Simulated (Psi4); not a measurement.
# wB97M-V/def2-SV(P) (core potential, sweep point 1) run of InNH2F2 (SMILES [NH2][In]([F])[F])

Aim: the vertical electron affinity of InNH2F2 at wB97M-V/def2-SV(P) (core potential, sweep point 1), from 2 runs. 

The calculation is run with Psi4 1.11.

## (1) The system as given

InNH2F2: 6 atoms, total charge 0, spin state singlet. As SMILES, `[NH2][In]([F])[F]`. The shape is that of a PBE0-D4/def2-TZVP optimisation.

Bond lengths: N1–In2 1.998 Å, In2–F3 1.935 Å, In2–F4 1.935 Å, N1–H5 1.011 Å, N1–H6 1.011 Å. Angles: N1–In2–F3 124.1°, N1–In2–F4 124.1°, F3–In2–F4 111.4°, In2–N1–H5 114.2°, In2–N1–H6 114.2°, H5–N1–H6 109.1°.

## (2) A single-point energy at wB97M-V/def2-SV(P) (core potential, sweep point 1)

File f2h2inn.inp:

```
memory 1600 mb

molecule system {
  0 1
  N     -0.259900     1.155100    -0.280600
  In     0.271400    -0.745700     0.029100
  F      1.862900    -1.284900     0.989000
  F     -0.617400    -2.265700    -0.773500
  H      0.031700     1.791300     0.449400
  H     -1.246600     1.285900    -0.459500
  symmetry c1
}

set basis def2-SV(P)
set reference rks
set puream true
set scf_type pk
set dft_radial_points 99
set dft_spherical_points 590

energy("wb97m-v")
```

Launch:

```console
$ psi4 -i f2h2inn.inp -o f2h2inn.out -n 1
```

f2h2inn.out:

```text
[...]
    !!!  WARNING: ECP capability is in beta. Please check occupations closely.  !!!
[...]
  Running in c1 symmetry.
[...]
  Nuclear repulsion =  196.006990082389763
[...]
  Multiplicity = 1
[...]
  Nalpha       = 24
  Nbeta        = 24
[...]
    Number of basis functions: 72
[...]
   @RKS iter   1:  -445.13323707325588   -1.57422e+00   1.25219e-02 DIIS/ADIIS
[...]
   @RKS iter   9:  -445.47943642651347   -5.69974e-08   5.77121e-07 DIIS
[...]
    Orbital Energies [Eh]
    ---------------------
    Doubly Occupied:
       1A    -24.846733     2A    -24.846696     3A    -14.523863
       4A     -4.852600     5A     -3.254420     6A     -3.244725
       7A     -3.243181     8A     -1.213988     9A     -1.212219
      10A     -0.985944    11A     -0.916241    12A     -0.915509
      13A     -0.913227    14A     -0.904334    15A     -0.895528
      16A     -0.604742    17A     -0.567685    18A     -0.500213
      19A     -0.486559    20A     -0.479996    21A     -0.464382
      22A     -0.459023    23A     -0.456040    24A     -0.384485
[...]
  @RKS Final Energy:  -445.47943642651347
   => Energetics <=
    Nuclear Repulsion Energy =            196.0069900823897626
    One-Electron Energy =               -1080.7253998110818429
    Two-Electron Energy =                 471.5155684137944263
    DFT Exchange-Correlation Energy =     -32.4686590162833184
    Empirical Dispersion Energy =           0.0000000000000000
    VV10 Nonlocal Energy =                  0.1920639046675469
    Total Energy =                       -445.4794364265134732
[...]
 Multipole Moments:
 ------------------------------------------------------------------------------------
     Multipole            Electronic (a.u.)      Nuclear  (a.u.)        Total (a.u.)
 ------------------------------------------------------------------------------------
 L = 1.  Multiply by 2.5417464519 to convert [e a0] to [Debye]
 Dipole X            :         -0.1011552           -0.6209711           -0.7221263
 Dipole Y            :         -1.7022570            2.9976563            1.2953992
 Dipole Z            :          1.0840699           -0.7895414            0.2945284
 Magnitude           :                                                    1.5120425
[...]
```

Run time: 51 s. Hardware: 1 thread of Intel Xeon 6975P-C (Granite Rapids), shared host; peak memory 0.95 GiB.

## (3) The doublet anion

File job.inp:

```
memory 1.6 GB

molecule {
  -1 2
  N     -0.259900     1.155100    -0.280600
  In     0.271400    -0.745700     0.029100
  F      1.862900    -1.284900     0.989000
  F     -0.617400    -2.265700    -0.773500
  H      0.031700     1.791300     0.449400
  H     -1.246600     1.285900    -0.459500
  symmetry c1
}

set globals {
  basis                def2-SV(P)
  reference            uks
  puream               true
  scf_type             pk
  dft_radial_points    99
  dft_spherical_points 590
  maxiter              100
}

e, wfn = energy('wb97m-v', return_wfn=True)
print_variables()
```

Launch:

```console
$ psi4 -i job.inp -o job.out -n 1
```

job.out:

```text
[...]
    !!!  WARNING: ECP capability is in beta. Please check occupations closely.  !!!
[...]
  Running in c1 symmetry.
[...]
  Nuclear repulsion =  196.006990082389763
[...]
  Multiplicity = 2
[...]
  Nalpha       = 25
  Nbeta        = 24
[...]
    Number of basis functions: 72
[...]
   @UKS iter   1:  -445.05429515066328   -1.49528e+00   1.38459e-02 ADIIS/DIIS
[...]
   @UKS iter  12:  -445.47222755860798   -1.36403e-07   9.38100e-07 DIIS
[...]
   @S^2 Observed:                7.539647913E-01
[...]
    Orbital Energies [Eh]
    ---------------------
    Alpha Occupied:
       1A    -24.612481     2A    -24.612438     3A    -14.286150
       4A     -4.583076     5A     -2.982806     6A     -2.976176
       7A     -2.974371     8A     -0.986656     9A     -0.984795
      10A     -0.756233    11A     -0.647669    12A     -0.647356
      13A     -0.646452    14A     -0.641763    15A     -0.638981
      16A     -0.385988    17A     -0.341277    18A     -0.278659
      19A     -0.267877    20A     -0.257231    21A     -0.240020
      22A     -0.237484    23A     -0.233953    24A     -0.168089
      25A      0.012397
    Alpha Virtual:
[...]
  @UKS Final Energy:  -445.47222755860798
   => Energetics <=
    Nuclear Repulsion Energy =            196.0069900823897626
    One-Electron Energy =               -1092.3538443397440005
    Two-Electron Energy =                 483.2953764209736391
    DFT Exchange-Correlation Energy =     -32.6143852200142632
    Empirical Dispersion Energy =           0.0000000000000000
    VV10 Nonlocal Energy =                  0.1936354977868692
    Total Energy =                       -445.4722275586079832
  UHF NO Occupations:
  HONO-2 :   23  A 1.9996776
  HONO-1 :   24  A 1.9987484
[...]
 Multipole Moments:
 ------------------------------------------------------------------------------------
     Multipole            Electronic (a.u.)      Nuclear  (a.u.)        Total (a.u.)
 ------------------------------------------------------------------------------------
 L = 1.  Multiply by 2.5417464519 to convert [e a0] to [Debye]
 Dipole X            :          0.4901674           -0.6209711           -0.1308037
 Dipole Y            :         -2.2685979            2.9976563            0.7290583
 Dipole Z            :          0.5673353           -0.7895414           -0.2222062
 Magnitude           :                                                    0.7733119
[...]
```

Run time: 74 s. Hardware: 1 thread of Intel Xeon 6975P-C (Granite Rapids), shared host; peak memory 0.95 GiB.

## (4) Summary of results

Level: wB97M-V/def2-SV(P) (core potential, sweep point 1).

| quantity | value |
| --- | --- |
| singlet InNH2F2: total energy | -445.47944 Eh |
| singlet InNH2F2: dipole moment | 3.84 D |
| singlet InNH2F2: HOMO energy | -10.46 eV |
| singlet InNH2F2: LUMO energy | -0.03 eV |
| singlet InNH2F2: HOMO–LUMO gap | 10.43 eV |
| doublet anion: total energy | -445.47223 Eh |
| doublet anion: HOMO energy (highest over α and β) | 0.34 eV |
| doublet anion: LUMO energy (lowest over α and β) | 5.87 eV |
| doublet anion: ⟨S²⟩ | 0.754 |
| vertical electron affinity (to the doublet anion) | -0.196 eV |

**Reading.** The anion lies 0.20 eV (18.9 kJ/mol) above the neutral: the electron isn't bound at this level, and such a value depends on the basis. Without diffuse functions anions come out too high. The HOMO (doublet anion) lies at positive energy, 0.34 eV, from the functional's self-interaction, a short basis or an electron that isn't bound; only total energies against the neutral tell.
